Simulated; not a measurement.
# CaBiCl3: a trial structure relaxed, part 2 of 3

Aim: relax CaBiCl3 from this start, rhombohedral perovskite type (R-3c, No. 167), and see where it ends.

DFT PBE, scalar-relativistic, plane waves, PAW. The steps go on from the part before.

### Step 3. Rough relaxation on the coarse mesh

input.yaml reads:

```yaml
crystal:
  lattice:
    - [3.3814541086, 1.9522834398, 5.5095831869]
    - [-3.3814541086, 1.9522834398, 5.5095831869]
    - [0.0, -3.9045668797, 5.5095831869]
  atoms:
    - { symbol: Ca, position: [0.75, 0.75, 0.75] }
    - { symbol: Ca, position: [0.25, 0.25, 0.25] }
    - { symbol: Bi, position: [0.5, 0.5, 0.5] }
    - { symbol: Bi, position: [0.0, 0.0, 0.0] }
    - { symbol: Cl, position: [0.225, 0.275, 0.75] }
    - { symbol: Cl, position: [0.275, 0.75, 0.225] }
    - { symbol: Cl, position: [0.775, 0.725, 0.25] }
    - { symbol: Cl, position: [0.25, 0.775, 0.725] }
    - { symbol: Cl, position: [0.725, 0.25, 0.775] }
    - { symbol: Cl, position: [0.75, 0.225, 0.275] }
basis:
  ecutwfc: 420
kpoints:
  mp_grid: { grid: [3, 3, 3] }
hamiltonian:
  xc: pbe
scf:
  occupations: { method: gaussian, width: 0.1 }
  lower_state_search: "off"
output:
  forces: true
  stress: true
  eigenvalues: true
relax:
  adjacent_minimum: "off"
  f_tol: 0.04
  max_steps: 70
  cell: { stress_tol: 0.4 }
```

The run is started by

```console
$ dft run input.yaml --threads 1 --pin off --max-ram 2560MiB --backend cpu --events-out ev --progress --plain --runs-dir out
```

Standard output:

```text
Warning: RAYON_NUM_THREADS=1 ignored (pool sized by the plan → 1); use --threads N
Engine: dft, aarch64-unknown-linux-gnu
Pseudopotentials: kind: paw
Pseudopotential: Ca, paw, valence charge 10, recommended cutoff 420 eV (normal), Ca.paw
Pseudopotential: Bi, paw, valence charge 15, recommended cutoff 420 eV (normal), Bi.paw
Pseudopotential: Cl, paw, valence charge 7, recommended cutoff 420 eV (normal), Cl.paw
Functional definition: PBE
  parameter kappa = 0.804
  parameter beta = 0.06672455060314922
  exchange = pbe_x(kappa = kappa, mu = beta*pi^2/3)
  correlation = pbe_c(beta = beta)
Crystal: 10 atoms, lattice volume = 218.231 Å³
Basis set: ecut = 420 eV, 4279 PW (Γ), exchange–correlation on 96×96×96 points (8 copies of the dense FFT grid, shifted against one another)
Bands: 56, of which v1, the nominal top of the filled ones, is band 46 counted from 1 (45 counted from 0)
Symmetry: 12 space group operations
Space group: R-3c (ITA 167), of the structure as read, at distance tolerance 6.0e-5 Å
k-points: 6 of 27
Non-local potential: Ca, projectors of the file, l = 0: 3, l = 1: 2, l = 2: 2
Non-local potential: Bi, projectors of the file, l = 0: 2, l = 1: 2, l = 2: 2, l = 3: 2
Non-local potential: Cl, projectors of the file, l = 0: 2, l = 1: 2, l = 2: 2
PAW form: soft (Blöchl's): semilocal exchange-correlation on the pseudo side does not see the compensation charge
PAW one-centre angular grid: Ca, 110 points (default); XC on 64 Gauss nodes
PAW one-centre angular grid: Bi, 590 points (default); XC on 64 Gauss nodes
PAW one-centre angular grid: Cl, 110 points (default); XC on 64 Gauss nodes
Initial density: superposition of atomic densities (neutral atoms: chi_scale 0, normalization atom), corrected by the library's trained network
Initial wavefunctions: pseudopotential atomic-orbital guess
Functional: x = pbe(κ = 0.804, μ = 0.2195149727645171), c = pbe(β = 0.06672455060314922)
SCF iter   1: F=—  HF=-34900.290978 eV  |F-HF|=—  |Δ(HF+E_count)|=         —  Δρ=5.00e-3  dr2=7.96e-2  ethr=1.77e-3  ⟨swp⟩=11.8  Hψ=1654  notcnv=0
preconditioner: auto → Resta (q_TF=auto, 2.362 Å⁻¹)  ε∞=5.2  [insulator: Δε(μ)=0.161 eV  Ē_g=8.165 eV  σ=0.100 eV  W_gap=0.73  n_scr=58 (ndim 8)  ℏωp=16.7 eV  f_vac=0.000  D(μ)=2.89/eV (n_scr^D=14)  ε∞_Penn≈5.2]
SCF iter   2: F=—  HF=-34900.285315 eV  |F-HF|=—  |Δ(HF+E_count)|=   5.66e-3  Δρ=2.51e-3  dr2=1.10e-2  ethr=8.65e-5  ⟨swp⟩=3.0  Hψ=689  notcnv=0  defer=10
SCF iter   3: F=—  HF=-34900.287149 eV  |F-HF|=—  |Δ(HF+E_count)|=   1.83e-3  Δρ=9.59e-4  dr2=1.46e-3  ethr=1.20e-5  ⟨swp⟩=2.0  Hψ=454  notcnv=0  defer=10
SCF iter   4: F=—  HF=-34900.288187 eV  |F-HF|=—  |Δ(HF+E_count)|=   1.04e-3  Δρ=1.77e-4  dr2=1.38e-4  ethr=1.58e-6  ⟨swp⟩=2.3  Hψ=507  notcnv=0  defer=10
SCF iter   5: F=—  HF=-34900.288238 eV  |F-HF|=—  |Δ(HF+E_count)|=   5.16e-5  Δρ=4.57e-5  dr2=1.29e-5  ethr=1.50e-7  ⟨swp⟩=2.0  Hψ=450  notcnv=0  defer=10
SCF iter   6: F=—  HF=-34900.288074 eV  |F-HF|=—  |Δ(HF+E_count)|=   1.64e-4  Δρ=9.47e-6  dr2=3.93e-7  ethr=1.40e-8  ⟨swp⟩=2.0  Hψ=476  notcnv=0  defer=11
SCF iter   7: F=-34900.288074 eV  HF=-34900.288074 eV  |F-HF|=3.50e-9  |Δ(HF+E_count)|=   4.36e-8  Δρ=2.04e-6  dr2=1.17e-8  ethr=1.09e-10  ⟨swp⟩=12.0  Hψ=1705  notcnv=0
SCF 1 converged in 7 iterations: F = -34900.288074 eV  dr2 = 1.17e-8
relax step   1: F+E_penalty+E_count = -34900.28807408 eV  Δ(F+E_penalty+E_count) = +0.000e0 eV  max|allowed force component| = 6.903e-1 eV/Å  Δτ_max = 0.0000 Å  P = +36.843 GPa  Ω = 218.231 Å³  (7 SCF iters, dr2 threshold 1.00e-7 eV, accepted)
Crystal: 10 atoms, lattice volume = 251.592 Å³
Basis set: ecut = 420 eV, 4945 PW (Γ), exchange–correlation on 96×96×96 points (8 copies of the dense FFT grid, shifted against one another)
Initial density: handed on by an earlier stage of this run
Initial wavefunctions: those handed on with the density
iter 1 solved again at ethr=1.14e-3 eV; its pass at ethr=3.10e-3 eV (dr2=1.05e0 eV) is discarded
SCF iter   1: F=—  HF=-34906.298456 eV  |F-HF|=—  |Δ(HF+E_count)|=         —  Δρ=9.97e-3  dr2=1.07e0  ethr=1.14e-3  ⟨swp⟩=1.0  Hψ=2170  notcnv=0
preconditioner: auto → Kerker (q_TF=auto, 2.307 Å⁻¹)  [metal: Δε(μ)=0.029 eV  Ē_g=7.916 eV  σ=0.100 eV  W_gap=0.16  n_scr=58 (ndim 8)  ℏωp=15.5 eV  f_vac=0.000  D(μ)=8.29/eV (n_scr^D=58)]
SCF iter   2: F=—  HF=-34906.112209 eV  |F-HF|=—  |Δ(HF+E_count)|=   1.86e-1  Δρ=5.80e-3  dr2=3.36e-1  ethr=1.14e-3  ⟨swp⟩=3.8  Hψ=505  notcnv=0  defer=4
SCF iter   3: F=—  HF=-34906.034633 eV  |F-HF|=—  |Δ(HF+E_count)|=   7.76e-2  Δρ=1.88e-3  dr2=1.38e-2  ethr=3.65e-4  ⟨swp⟩=3.8  Hψ=481  notcnv=0  defer=5
SCF iter   4: F=—  HF=-34906.034571 eV  |F-HF|=—  |Δ(HF+E_count)|=   6.21e-5  Δρ=4.90e-4  dr2=1.16e-3  ethr=1.50e-5  ⟨swp⟩=3.0  Hψ=635  notcnv=0  defer=5
SCF iter   5: F=—  HF=-34906.034784 eV  |F-HF|=—  |Δ(HF+E_count)|=   2.14e-4  Δρ=1.24e-4  dr2=3.37e-5  ethr=1.26e-6  ⟨swp⟩=2.2  Hψ=599  notcnv=0  defer=5
SCF iter   6: F=—  HF=-34906.034622 eV  |F-HF|=—  |Δ(HF+E_count)|=   1.62e-4  Δρ=3.31e-5  dr2=2.88e-6  ethr=3.66e-8  ⟨swp⟩=2.2  Hψ=606  notcnv=0  defer=5
SCF iter   7: F=-34906.034628 eV  HF=-34906.034627 eV  |F-HF|=4.18e-7  |Δ(HF+E_count)|=   5.02e-6  Δρ=9.60e-6  dr2=3.29e-7  ethr=1.09e-9  ⟨swp⟩=13.5  Hψ=1572  notcnv=0
SCF 2 converged in 7 iterations: F = -34906.034628 eV  dr2 = 3.29e-7
relax step   2: F+E_penalty+E_count = -34906.03462762 eV  Δ(F+E_penalty+E_count) = -5.747e0 eV  max|allowed force component| = 5.569e-1 eV/Å  Δτ_max = 0.0246 Å  P = +19.276 GPa  Ω = 251.592 Å³  energy of the carried Pulay correction = -5.005e-3 eV  (7 SCF iters, dr2 threshold 1.00e-6 eV, accepted)
Crystal: 10 atoms, lattice volume = 287.001 Å³
Basis set: ecut = 420 eV, 5625 PW (Γ), exchange–correlation on 96×96×96 points (8 copies of the dense FFT grid, shifted against one another)
iter 1 solved again at ethr=9.36e-4 eV; its pass at ethr=3.10e-3 eV (dr2=8.61e-1 eV) is discarded
SCF iter   1: F=—  HF=-34909.526776 eV  |F-HF|=—  |Δ(HF+E_count)|=         —  Δρ=8.40e-3  dr2=8.72e-1  ethr=9.36e-4  ⟨swp⟩=1.0  Hψ=2038  notcnv=0
preconditioner: auto → Kerker (q_TF=auto, 2.257 Å⁻¹)  [metal: Δε(μ)=0.053 eV  Ē_g=7.293 eV  σ=0.100 eV  W_gap=0.29  n_scr=58 (ndim 8)  ℏωp=14.5 eV  f_vac=0.000  D(μ)=6.55/eV (n_scr^D=50)]
SCF iter   2: F=—  HF=-34909.363177 eV  |F-HF|=—  |Δ(HF+E_count)|=   1.64e-1  Δρ=5.31e-3  dr2=3.64e-1  ethr=9.36e-4  ⟨swp⟩=4.3  Hψ=452  notcnv=0
SCF iter   3: F=—  HF=-34909.272978 eV  |F-HF|=—  |Δ(HF+E_count)|=   9.02e-2  Δρ=1.96e-3  dr2=1.39e-2  ethr=3.96e-4  ⟨swp⟩=4.7  Hψ=574  notcnv=0  defer=4
SCF iter   4: F=—  HF=-34909.274900 eV  |F-HF|=—  |Δ(HF+E_count)|=   1.92e-3  Δρ=8.96e-4  dr2=9.74e-3  ethr=1.51e-5  ⟨swp⟩=2.0  Hψ=689  notcnv=0  defer=9
SCF iter   5: F=—  HF=-34909.273364 eV  |F-HF|=—  |Δ(HF+E_count)|=   1.54e-3  Δρ=2.06e-4  dr2=1.77e-4  ethr=1.06e-5  ⟨swp⟩=2.0  Hψ=349  notcnv=0  defer=9
SCF iter   6: F=—  HF=-34909.273300 eV  |F-HF|=—  |Δ(HF+E_count)|=   6.46e-5  Δρ=6.93e-5  dr2=2.73e-5  ethr=1.92e-7  ⟨swp⟩=2.3  Hψ=612  notcnv=0  defer=7
SCF iter   7: F=—  HF=-34909.273310 eV  |F-HF|=—  |Δ(HF+E_count)|=   1.06e-5  Δρ=2.04e-5  dr2=3.20e-6  ethr=2.97e-8  ⟨swp⟩=2.2  Hψ=602  notcnv=0  defer=7
SCF iter   8: F=-34909.273311 eV  HF=-34909.273311 eV  |F-HF|=2.03e-7  |Δ(HF+E_count)|=   5.22e-7  Δρ=7.69e-6  dr2=5.59e-7  ethr=1.09e-9  ⟨swp⟩=12.2  Hψ=1604  notcnv=0
SCF 3 converged in 8 iterations: F = -34909.273311 eV  dr2 = 5.59e-7
relax step   3: F+E_penalty+E_count = -34909.27331061 eV  Δ(F+E_penalty+E_count) = -3.239e0 eV  max|allowed force component| = 5.487e-1 eV/Å  Δτ_max = 0.0663 Å  P = +8.828 GPa  Ω = 287.001 Å³  energy of the carried Pulay correction = -9.602e-3 eV  (8 SCF iters, dr2 threshold 1.00e-6 eV, accepted)
[... from here on, the SCF cycles and remarks between the steps are left out ...]
relax step   4: F+E_penalty+E_count = -34911.06085990 eV  Δ(F+E_penalty+E_count) = -1.788e0 eV  max|allowed force component| = 6.380e-1 eV/Å  Δτ_max = 0.1558 Å  P = +2.153 GPa  Ω = 322.033 Å³  energy of the carried Pulay correction = -1.357e-2 eV  (8 SCF iters, dr2 threshold 1.00e-6 eV, accepted)
relax step   5: F+E_penalty+E_count = -34912.09189849 eV  Δ(F+E_penalty+E_count) = -1.031e0 eV  max|allowed force component| = 7.866e-1 eV/Å  Δτ_max = 0.1935 Å  P = -0.945 GPa  Ω = 340.442 Å³  energy of the carried Pulay correction = -1.546e-2 eV  (8 SCF iters, dr2 threshold 1.00e-6 eV, accepted)
relax step   6: F+E_penalty+E_count = -34913.17043549 eV  Δ(F+E_penalty+E_count) = -1.079e0 eV  max|allowed force component| = 8.227e-1 eV/Å  Δτ_max = 0.1949 Å  P = -2.291 GPa  Ω = 345.715 Å³  energy of the carried Pulay correction = -1.598e-2 eV  (8 SCF iters, dr2 threshold 1.00e-6 eV, accepted)
relax step   7: F+E_penalty+E_count = -34913.98365796 eV  Δ(F+E_penalty+E_count) = -8.132e-1 eV  max|allowed force component| = 6.795e-1 eV/Å  Δτ_max = 0.1520 Å  P = -3.369 GPa  Ω = 344.925 Å³  energy of the carried Pulay correction = -1.590e-2 eV  (7 SCF iters, dr2 threshold 1.00e-6 eV, accepted)
relax step   8: F+E_penalty+E_count = -34914.81545899 eV  Δ(F+E_penalty+E_count) = -8.318e-1 eV  max|allowed force component| = 2.566e-1 eV/Å  Δτ_max = 0.1686 Å  P = -3.120 GPa  Ω = 334.311 Å³  energy of the carried Pulay correction = -1.484e-2 eV  (8 SCF iters, dr2 threshold 1.00e-6 eV, accepted)
relax step   9: F+E_penalty+E_count = -34915.21436049 eV  Δ(F+E_penalty+E_count) = -3.989e-1 eV  max|allowed force component| = 6.080e-2 eV/Å  Δτ_max = 0.0673 Å  P = -2.169 GPa  Ω = 317.909 Å³  energy of the carried Pulay correction = -1.313e-2 eV  (7 SCF iters, dr2 threshold 1.00e-6 eV, accepted)
relax step  10: F+E_penalty+E_count = -34915.55942781 eV  Δ(F+E_penalty+E_count) = -3.451e-1 eV  max|allowed force component| = 6.702e-2 eV/Å  Δτ_max = 0.0042 Å  P = -1.649 GPa  Ω = 302.153 Å³  energy of the carried Pulay correction = -1.138e-2 eV  (6 SCF iters, dr2 threshold 1.00e-6 eV, accepted)
relax step  11: F+E_penalty+E_count = -34915.88626700 eV  Δ(F+E_penalty+E_count) = -3.268e-1 eV  max|allowed force component| = 7.845e-2 eV/Å  Δτ_max = 0.0048 Å  P = -1.137 GPa  Ω = 287.508 Å³  energy of the carried Pulay correction = -9.663e-3 eV  (6 SCF iters, dr2 threshold 1.00e-6 eV, accepted)
relax step  12: F+E_penalty+E_count = -34916.10263727 eV  Δ(F+E_penalty+E_count) = -2.164e-1 eV  max|allowed force component| = 5.024e-2 eV/Å  Δτ_max = 0.0157 Å  P = -0.287 GPa  Ω = 272.755 Å³  energy of the carried Pulay correction = -7.831e-3 eV  (6 SCF iters, dr2 threshold 1.00e-6 eV, accepted)
relax step  13: F+E_penalty+E_count = -34916.12774384 eV  Δ(F+E_penalty+E_count) = -2.511e-2 eV  max|allowed force component| = 2.583e-2 eV/Å  Δτ_max = 0.0076 Å  P = -0.203 GPa  Ω = 269.060 Å³  energy of the carried Pulay correction = -7.355e-3 eV  (5 SCF iters, dr2 threshold 1.00e-6 eV, accepted)
relax step  14: F+E_penalty+E_count = -34916.33814713 eV  Δ(F+E_penalty+E_count) = -2.104e-1 eV  max|allowed force component| = 3.189e-2 eV/Å  Δτ_max = 0.0000 Å  P = +0.961 GPa  Ω = 269.060 Å³  stress off target by 1.51e0 GPa  SCF on the basis re-selected at this cell (its energy is not comparable with the rows above)  (6 SCF iters)
relax step  15: F+E_penalty+E_count = -34916.35813985 eV  Δ(F+E_penalty+E_count) = -1.999e-2 eV  max|allowed force component| = 8.533e-2 eV/Å  Δτ_max = 0.0156 Å  P = -0.404 GPa  Ω = 276.575 Å³  energy of the carried Pulay correction = -6.166e-4 eV  (6 SCF iters, dr2 threshold 1.00e-6 eV, accepted)
relax step  16: F+E_penalty+E_count = -34916.37140826 eV  Δ(F+E_penalty+E_count) = -1.327e-2 eV  max|allowed force component| = 2.636e-3 eV/Å  Δτ_max = 0.0212 Å  P = +0.058 GPa  Ω = 273.186 Å³  energy of the carried Pulay correction = -3.365e-4 eV  (5 SCF iters, dr2 threshold 9.33e-7 eV, accepted)
iter 1 solved again at ethr=1.11e-6 eV; its pass at ethr=3.10e-3 eV (dr2=1.03e-3 eV) is discarded
SCF iter   1: F=—  HF=-34916.371501 eV  |F-HF|=—  |Δ(HF+E_count)|=         —  Δρ=7.60e-5  dr2=9.37e-7  ethr=1.11e-6  ⟨swp⟩=3.0  Hψ=2328  notcnv=0
eigensolver tolerance schedule: the retry pair's looser diagonalisation over-reported the residual by 1094.06 of it (diagonalisation noise at 0.65 of the residual, at the tolerance the schedule requests for it); recorded, not acted on — ethr = c·dr2/N_el stays at c = 1.0e-1
preconditioner: auto → LDOS  [insulator: Δε(μ)=0.458 eV  Ē_g=9.327 eV  σ=0.100 eV  W_gap=0.58  n_scr=50 (ndim 8)  ℏωp=16.8 eV  f_vac=0.018  D(μ)=1.56/eV (n_scr^D=6)  ε∞_Penn≈4.2  β→1.0]
SCF iter   2: F=—  HF=-34916.371739 eV  |F-HF|=—  |Δ(HF+E_count)|=   2.38e-4  Δρ=1.05e-5  dr2=4.40e-7  ethr=1.02e-9  ⟨swp⟩=3.0  Hψ=717  notcnv=0
SCF iter   3: F=—  HF=-34916.371738 eV  |F-HF|=—  |Δ(HF+E_count)|=   1.16e-6  Δρ=4.82e-6  dr2=2.82e-8  ethr=4.79e-10  ⟨swp⟩=2.2  Hψ=551  notcnv=0
SCF iter   4: F=-34916.371739 eV  HF=-34916.371739 eV  |F-HF|=1.75e-8  |Δ(HF+E_count)|=   9.95e-7  Δρ=7.81e-7  dr2=8.07e-10  ethr=6.96e-12  ⟨swp⟩=8.3  Hψ=1502  notcnv=0
SCF 17 converged in 4 iterations: F = -34916.371739 eV  dr2 = 8.07e-10
relax step  17: F+E_penalty+E_count = -34916.37173887 eV  Δ(F+E_penalty+E_count) = -3.306e-4 eV  max|allowed force component| = 2.695e-3 eV/Å  Δτ_max = 0.0000 Å  P = +0.056 GPa  Ω = 273.186 Å³  stress off target by 6.39e-2 GPa  SCF on the basis re-selected at this cell (its energy is not comparable with the rows above)  (4 SCF iters)
basis re-selected at this cell: Δ(F+E_penalty+E_count) = -3.306e-4 eV, ΔP = -0.001 GPa vs the last step (what re-selecting the basis moved, of the pressure what is left beyond the Pulay correction that the steps carried, after the strain that the cell walked since its last selection, with what the two solves' SCF thresholds leave and, on support functions, any second-order correction that the steps lacked; it is no measure of the basis error at this ecutwfc). This SCF's stress stands 6.39e-2 GPa from its target on what of the cell is left free (relax.cell.stress_tol is 4.00e-1 GPa) and its largest allowed force component is 2.70e-3 eV/Å (relax.f_tol is 4.00e-2 eV/Å): within both
SCF converged after 4 iterations
Free energy (F): -34916.371739 eV
Harris-Foulkes:  -34916.371739 eV  (|F-HF|=1.75e-8)
Internal energy: -34916.363938 eV  (E = F + TS)
E sigma→0 (E₀):  -34916.367838 eV
Entropy (-TS):   -0.007801 eV (-0.780 meV/atom)
Fermi energy:    6.877033 eV
--- Per-component energies (eV) ---
  E_band       = -683.672708
  E_kinetic    = 2122.842541
  E_local      = -6189.549383  (includes V_loc(G=0)·N_el)
  E_nonlocal   = 1419.045747
  E_hartree    = 2003.983632
  E_xc         = -1220.084193
  E_vxc        = -1362.873074  (∫ρ·V_xc dr)
  E_paw        = -26997.303085  (= ΣΔE_a)
  E_vpaw       = -681.106011  (= ΣTr[D̂ρ^β])
  E_aug_tail   = -0.000322  (compensation charges beyond the density's cutoff)
  E_ewald      = -6055.298875
  E_smearing   = -0.007801  (= −TS)
  E_closure    = -0.000000  (closes the sum)
  Σ components = -34916.371739   (vs F -34916.371739, Δ=0.00e0)
--- Forces (eV/Å), atoms counted from 1 ---
  atom   1  Ca     0.00000000     0.00000000    -0.00000000
  atom   2  Ca    -0.00000000    -0.00000000     0.00000000
  atom   3  Bi     0.00000000    -0.00000000     0.00000000
  atom   4  Bi     0.00000000     0.00000000    -0.00000000
  atom   5  Cl     0.00269500     0.00000000    -0.00000000
  atom   6  Cl    -0.00134750    -0.00233394    -0.00000000
  atom   7  Cl    -0.00269500    -0.00000000     0.00000000
  atom   8  Cl     0.00134750    -0.00233394    -0.00000000
  atom   9  Cl     0.00134750     0.00233394     0.00000000
  atom  10  Cl    -0.00134750     0.00233394     0.00000000
  max |Σ_I F_I| component: 1.91e-17 eV/Å
--- Stress (GPa, compression-positive) ---
        0.063869       0.000000       0.000000
        0.000000       0.063869       0.000000
        0.000000       0.000000       0.041317
  P = ⅓ Tr σ = 0.0564 GPa (0.564 kbar)
--- Band table (eV; the first three rows and the last of 6) ---
  k-point 0: bands = ["-34.9463", "-34.9461", "-17.1703", "-17.1703", "-17.1680", "-17.1680", "-16.7645", "-16.7645", "-16.7626", "-16.7626", "-16.6555", "-16.6360", "-15.9755", "-15.9755", "-15.9703", "-15.9703", "-15.9094", "-15.8887", "-9.6449", "-9.0876", "-9.0876", "-9.0246", "-9.0246", "-8.7812", "-4.6401", "-3.9996", "0.8947", "0.8947", "1.3989", "1.7652", "1.7652", "1.9603", "1.9603", "2.2003", "2.2921", "2.5157", "2.5157", "2.9904", "3.2635", "3.3416", "3.3416", "3.5253", "3.5253", "3.8064", "5.5273", "6.8905", "6.9803", "6.9803", "8.5290", "8.5290", "9.3126", "9.8420", "9.8420", "10.1331", "10.1331", "10.2464"]
  k-point 1: bands = ["-34.9463", "-34.9462", "-17.1697", "-17.1697", "-17.1686", "-17.1686", "-16.7640", "-16.7639", "-16.7630", "-16.7629", "-16.6506", "-16.6408", "-15.9747", "-15.9742", "-15.9720", "-15.9715", "-15.9044", "-15.8941", "-9.5152", "-9.2429", "-9.0827", "-9.0399", "-8.9534", "-8.8370", "-4.4992", "-4.1807", "1.0397", "1.1529", "1.5226", "1.5956", "1.7324", "1.7834", "2.0642", "2.3560", "2.3813", "2.5616", "2.7224", "2.7884", "2.9703", "3.0323", "3.2819", "3.5653", "3.6252", "3.7591", "5.8034", "6.3830", "7.2174", "7.3405", "8.0430", "8.0938", "9.8112", "9.8335", "10.0377", "10.0579", "10.0686", "10.3492"]
  k-point 2: bands = ["-34.9462", "-34.9462", "-17.1706", "-17.1694", "-17.1688", "-17.1677", "-16.7644", "-16.7637", "-16.7633", "-16.7621", "-16.6507", "-16.6405", "-15.9777", "-15.9738", "-15.9724", "-15.9692", "-15.9048", "-15.8942", "-9.4463", "-9.1903", "-9.1055", "-9.0589", "-8.9904", "-8.8915", "-4.5325", "-4.1745", "0.9661", "1.3377", "1.5288", "1.6622", "1.7058", "2.0067", "2.0584", "2.3089", "2.3743", "2.6765", "2.7722", "2.8663", "3.0434", "3.0910", "3.2501", "3.3310", "3.3887", "3.6126", "6.0481", "6.0714", "6.9804", "7.5364", "7.7057", "8.4792", "9.7589", "9.8218", "9.9065", "10.0192", "10.2923", "10.3908"]
  k-point 5: bands = ["-34.9462", "-34.9462", "-17.1700", "-17.1700", "-17.1683", "-17.1683", "-16.7640", "-16.7636", "-16.7630", "-16.7627", "-16.6505", "-16.6405", "-15.9762", "-15.9756", "-15.9711", "-15.9708", "-15.9051", "-15.8946", "-9.2823", "-9.2209", "-9.1597", "-9.0894", "-9.0046", "-8.9377", "-4.3865", "-4.3679", "1.3156", "1.3360", "1.5045", "1.7023", "1.7429", "1.8472", "2.2414", "2.4957", "2.5792", "2.5882", "2.6754", "2.8381", "2.9141", "3.0084", "3.0919", "3.2173", "3.4149", "3.4877", "5.9806", "6.2166", "7.2755", "7.2903", "7.8952", "7.9325", "9.8045", "9.9249", "9.9970", "10.0580", "10.2089", "10.2899"]
--- Relaxed structure (15 steps of the walk, 15 accepted, 2 SCFs on fresh bases) ---
  F+E_penalty+E_count = -34916.37173887 eV   max|allowed force component| = 2.695e-3 eV/Å   (the final SCF, on the basis selected at the relaxed cell)
  cell:  # Å, volume = 273.1859 Å³
    - [4.212686585069285, 2.4321957338878337, 4.443747584799644]
    - [-4.212686585069285, 2.4321957338878337, 4.443747584799644]
    - [-4.843814688040143e-34, -4.864391467815996, 4.443747584777573]
  atoms:
    - { symbol: Ca, position: [0.75, 0.75, 0.75] }
    - { symbol: Ca, position: [0.25000000000000006, 0.25000000000000006, 0.25000000000000006] }
    - { symbol: Bi, position: [0.5000000000000001, 0.5000000000000001, 0.5000000000000001] }
    - { symbol: Bi, position: [-4.625595740936638e-19, 8.327934415580897e-19, -3.702338674673916e-19] }
    - { symbol: Cl, position: [0.07934173309683329, 0.42065826690316677, 0.75] }
    - { symbol: Cl, position: [0.420658266903167, 0.7500000000000002, 0.0793417330968334] }
    - { symbol: Cl, position: [0.9206582669031669, 0.5793417330968333, 0.24999999999999994] }
    - { symbol: Cl, position: [0.2500000000000001, 0.9206582669031668, 0.5793417330968332] }
    - { symbol: Cl, position: [0.5793417330968331, 0.2500000000000001, 0.9206582669031669] }
    - { symbol: Cl, position: [0.7499999999999998, 0.07934173309683329, 0.42065826690316677] }
```

It took 2 min on 1 thread of Arm Neoverse V1, shared host; peak memory 0.51 GiB.

Step by step:

| step | E - E(step 1) (eV/cell) | largest force component (eV/Å) | pressure (GPa) | volume (Å³) |
| --- | --- | --- | --- | --- |
| 1 | 0.0000 | 0.6903 | 36.84 | 218.23 |
| 2 | -5.7466 | 0.5569 | 19.28 | 251.59 |
| 3 | -8.9852 | 0.5487 | 8.83 | 287.00 |
| 4 | -10.7728 | 0.6380 | 2.15 | 322.03 |
| 5 | -11.8038 | 0.7866 | -0.95 | 340.44 |
| 6 | -12.8824 | 0.8227 | -2.29 | 345.71 |
| 7 | -13.6956 | 0.6795 | -3.37 | 344.92 |
| 8 | -14.5274 | 0.2566 | -3.12 | 334.31 |
| 9 | -14.9263 | 0.0608 | -2.17 | 317.91 |
| 10 | -15.2714 | 0.0670 | -1.65 | 302.15 |
| 11 | -15.5982 | 0.0785 | -1.14 | 287.51 |
| 12 | -15.8146 | 0.0502 | -0.29 | 272.75 |
| 13 | -15.8397 | 0.0258 | -0.20 | 269.06 |
| 14 | -16.0501 | 0.0319 | 0.96 | 269.06 |
| 15 | -16.0701 | 0.0853 | -0.40 | 276.57 |
| 16 | -16.0833 | 0.0026 | 0.06 | 273.19 |
| 17 | -16.0837 | 0.0027 | 0.06 | 273.19 |

Step 1 is the start. Steps 14, 17 each repeat the geometry before them on a plane-wave basis chosen anew, so the energy can jump there without any move.

Lengths and angles in the start's conventional setting:

|  | before | after | change |
| --- | --- | --- | --- |
| a (Å) | 6.763 | 8.425 | +24.6 % |
| b (Å) | 6.763 | 8.425 | +24.6 % |
| c (Å) | 16.529 | 13.331 | -19.3 % |
| volume (Å³/atom) | 21.82 | 27.32 | +25.2 % |
| shortest distance (Å) | 2.395 | 2.775 | +15.8 % |
| space group (0.01 Å) | R-3c | R-3c | same |

Forces and stress were held to the start's 12 operations: a distortion of lower symmetry was not tested.

(Continued in part 3 of 3.)
